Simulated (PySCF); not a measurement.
**One shape, several levels: CH3FGaISi (SMILES [F][Ga]1[SiH2][CH]1I)**

Aim: a comparison of 6 runs (HF/STO-3G, HF/3-21G, HF/def2-SVP, HF/def2-SVPD, PBE0/def2-SVP, MP2/def2-SVP) of CH3FGaISi. The job is set up through a Python script.

The calculation is run with PySCF 2.14.0.

### 1 The structure to begin with

The species is CH3FGaISi (8 atoms), meant as a singlet with charge 0. As SMILES, `[F][Ga]1[SiH2][CH]1I`. Geometry: relaxed at PBE0-D4/def2-TZVP.

Bond lengths: F1–Ga2 1.740 Å, Ga2–Si3 2.329 Å, Ga2–C4 2.011 Å, Si3–C4 1.891 Å, C4–I5 2.125 Å, Si3–H6 1.485 Å, Si3–H7 1.489 Å, C4–H8 1.100 Å. Some angles: F1–Ga2–Si3 171.0°, F1–Ga2–C4 137.3°, Si3–Ga2–C4 51.0°, Ga2–Si3–C4 55.8°, Ga2–C4–Si3 73.2°, Ga2–C4–I5 141.1°, Si3–C4–I5 122.8°, Ga2–Si3–H6 105.8°, Ga2–Si3–H7 139.2°, C4–Si3–H6 111.2°.

### 2 Energy and forces at HF/STO-3G (run 1)

The input, input.py:

```python
import pyscf.grad
from pyscf import gto

mol = gto.M(
    atom='''
F     -1.490700    -2.275700     1.755400
Ga    -0.467500    -1.079700     1.013400
Si     0.978100     0.626100     0.362000
C     -0.358400    -0.118200    -0.749000
I     -1.541300     1.054400    -2.068200
H      0.488600     1.852400     1.041600
H      2.396700     0.803400    -0.054000
H      0.086600    -0.919800    -1.357100
''',
    max_memory=1860,
    verbose=4,
    spin=0,
    basis='sto-3g',
)

mf = mol.RHF()
mf.conv_tol = 1e-10
mf.kernel()
if not mf.converged:
    mf = mf.newton().run(mf.mo_coeff, mf.mo_occ)

etot = mf.e_tot
print('E = %.10f Eh' % etot)
grad = mf.Gradients().kernel()
dip = mf.dip_moment()
pop, q = mf.mulliken_pop()
```

Launch:

```sh
$ OMP_NUM_THREADS=1 python input.py
```

Standard output:

```text
PySCF version 2.14.0

[... 78 lines left out ...]
converged SCF energy = -9174.31240850602
[... 12 lines left out ...]
Dipole moment(X, Y, Z, Debye):  2.58020, -0.92040,  1.87931
[... 76 lines left out ...]
charge of    7H =      0.03901
```

Run time: 15 s. Hardware: 1 thread of Intel Xeon at 2.70GHz, shared host; peak memory 0.14 GiB.

### 3 Energy and gradient at HF/3-21G (run 2)

The input, input.py:

```python
import pyscf.grad
from pyscf import gto

mol = gto.Mole()
mol.atom = '''
F   -1.490700  -2.275700   1.755400
Ga  -0.467500  -1.079700   1.013400
Si   0.978100   0.626100   0.362000
C   -0.358400  -0.118200  -0.749000
I   -1.541300   1.054400  -2.068200
H    0.488600   1.852400   1.041600
H    2.396700   0.803400  -0.054000
H    0.086600  -0.919800  -1.357100
'''
mol.max_memory = 1860
mol.basis = '3-21g'
mol.verbose = 3
mol.build()

mf = mol.RHF()
mf.conv_tol = 1e-10
mf.kernel()
if not mf.converged:
    mf = mf.newton().run(mf.mo_coeff, mf.mo_occ)

energy = mf.e_tot
print('E(%s) = %.9f' % ('HF', energy))
grad = mf.Gradients().kernel()
dip = mf.dip_moment()
pop, q = mf.mulliken_pop()
```

Launch:

```sh
$ OMP_NUM_THREADS=1 python input.py
```

Standard output:

```text
converged SCF energy = -9226.84345529059
[... 9 lines left out ...]
Dipole moment(X, Y, Z, Debye):  2.40647, -0.24521,  1.08150
[... 99 lines left out ...]
charge of    7H =      0.28433
```

Run time: 18 s. Hardware: 1 thread of Intel Xeon at 2.70GHz, shared host; peak memory 0.18 GiB.

Run 3 isn't shown in full; the table further down has it.

### 4 Energy and forces at HF/def2-SVPD (core potential) (run 4)

The input, start.xyz:

```xyz
8

F     -1.490700    -2.275700     1.755400
Ga    -0.467500    -1.079700     1.013400
Si     0.978100     0.626100     0.362000
C     -0.358400    -0.118200    -0.749000
I     -1.541300     1.054400    -2.068200
H      0.488600     1.852400     1.041600
H      2.396700     0.803400    -0.054000
H      0.086600    -0.919800    -1.357100
```

The input, run.py:

```python
# [F][Ga]1[SiH2][CH]1I
import pyscf.grad
from pyscf import gto, scf

system = gto.Mole()
system.atom = 'start.xyz'
system.verbose = 4
system.basis = 'def2-svpd'
system.max_memory = 1860
system.ecp = {'I': 'def2-svp'}
system.build()

mf = scf.RHF(system)
mf.conv_tol = 1e-10
mf.kernel()
if not mf.converged:
    mf = mf.newton().run(mf.mo_coeff, mf.mo_occ)

etot = mf.e_tot
print('Final energy', etot)
grad = mf.Gradients().kernel()
dip = mf.dip_moment()
pop, q = mf.mulliken_pop()
```

Launch:

```sh
$ OMP_NUM_THREADS=1 python run.py
```

Standard output:

```text
PySCF version 2.14.0

[... 74 lines left out ...]
converged SCF energy = -2647.41999135657
Final energy -2647.419991356572
[... 11 lines left out ...]
Dipole moment(X, Y, Z, Debye):  2.57098,  0.16201,  0.69247
[... 173 lines left out ...]
charge of    7H =      0.17076
```

It took 100 s on 1 thread of Intel Xeon at 2.70GHz, shared host; peak memory 0.8 GiB.

Run 5 isn't shown in full; the table further down has it.

### 5 Energy and forces at MP2/def2-SVP (core potential) (run 6)

The input, input.py:

```python
from pyscf import gto, mp

mol = gto.M(
    atom='''
F       -1.490700      -2.275700       1.755400
Ga      -0.467500      -1.079700       1.013400
Si       0.978100       0.626100       0.362000
C       -0.358400      -0.118200      -0.749000
I       -1.541300       1.054400      -2.068200
H        0.488600       1.852400       1.041600
H        2.396700       0.803400      -0.054000
H        0.086600      -0.919800      -1.357100
''',
    verbose=4,
    ecp={'I': 'def2-svp'},
    basis='def2-svp',
    max_memory=1860,
)

mf = mol.RHF()
mf.conv_tol = 1e-10
mf.kernel()
if not mf.converged:
    mf = mf.newton().run(mf.mo_coeff, mf.mo_occ)

pt = mp.MP2(mf, frozen=20).run()
e_final = pt.e_tot
print('Final energy', e_final)
grad = pt.nuc_grad_method().kernel()
dip = mf.dip_moment()
pop, q = mf.mulliken_pop()
```

Launch:

```sh
$ OMP_NUM_THREADS=1 python input.py
```

Standard output:

```text
PySCF version 2.14.0

[... 74 lines left out ...]
converged SCF energy = -2647.40519528723
[... 8 lines left out ...]
Final energy -2648.1533282111504
[... 8 lines left out ...]
Dipole moment(X, Y, Z, Debye):  2.46602,  0.18562,  0.68394
[... 128 lines left out ...]
charge of    7H =      0.13541
```

Run time: 80 s. Hardware: 1 thread of Intel Xeon at 2.70GHz, shared host; peak memory 1.8 GiB.

### 6 All runs side by side

```csv
run,level,core potential,integration grid,energy (Eh),dipole moment (D) of the reference,HOMO energy (eV),LUMO energy (eV),wall time
1,HF/STO-3G,–,–,-9174.312409,3.32,-5.93,4.43,15 s
2,HF/3-21G,–,–,-9226.843455,2.65,-8.46,0.99,18 s
3,HF/def2-SVP (core potential),def2-svp,–,-2647.405195,2.57,-8.64,0.92,44 s
4,HF/def2-SVPD (core potential),def2-svp,–,-2647.419991,2.67,-8.69,0.71,100 s
5,PBE0/def2-SVP (core potential),def2-svp,5,-2650.833150,2.18,-6.43,-2.07,2.4 min
6,MP2/def2-SVP (core potential),def2-svp,–,-2648.153328,2.57,-8.64,0.92,80 s
```

### 7 Outcome

```
                                           quantity           value
                                run 6: total energy  -2648.15333 Eh
        run 6: dipole moment (Hartree–Fock density)          2.57 D
         run 6: HOMO energy (Hartree–Fock orbitals)        -8.64 eV
         run 6: LUMO energy (Hartree–Fock orbitals)         0.92 eV
       run 6: HOMO–LUMO gap (Hartree–Fock orbitals)         9.56 eV
run 6: correlation energy (20 core orbitals frozen)      -748.1 mEh
                    run 6: largest force on an atom      0.509 eV/Å
```

Over runs 1, 2, 3, 4, 5 the dipole moment (its size) runs from 2.18 D (PBE0/def2-SVP) to 3.32 D (HF/STO-3G). The two ends differ in method and basis and core potential. Over runs 1, 2, 3, 4, 5 the HOMO–LUMO gap runs from 4.37 eV (PBE0/def2-SVP) to 10.36 eV (HF/STO-3G). Some runs of one species differ in core potentials or relativity; totals across that change don't compare. In run 1 the basis is minimal, so the values are rough. In runs 1, 2 relativity is left out where basis or elements ask for it. All runs together took 6.6 min, the longest 2.4 min.
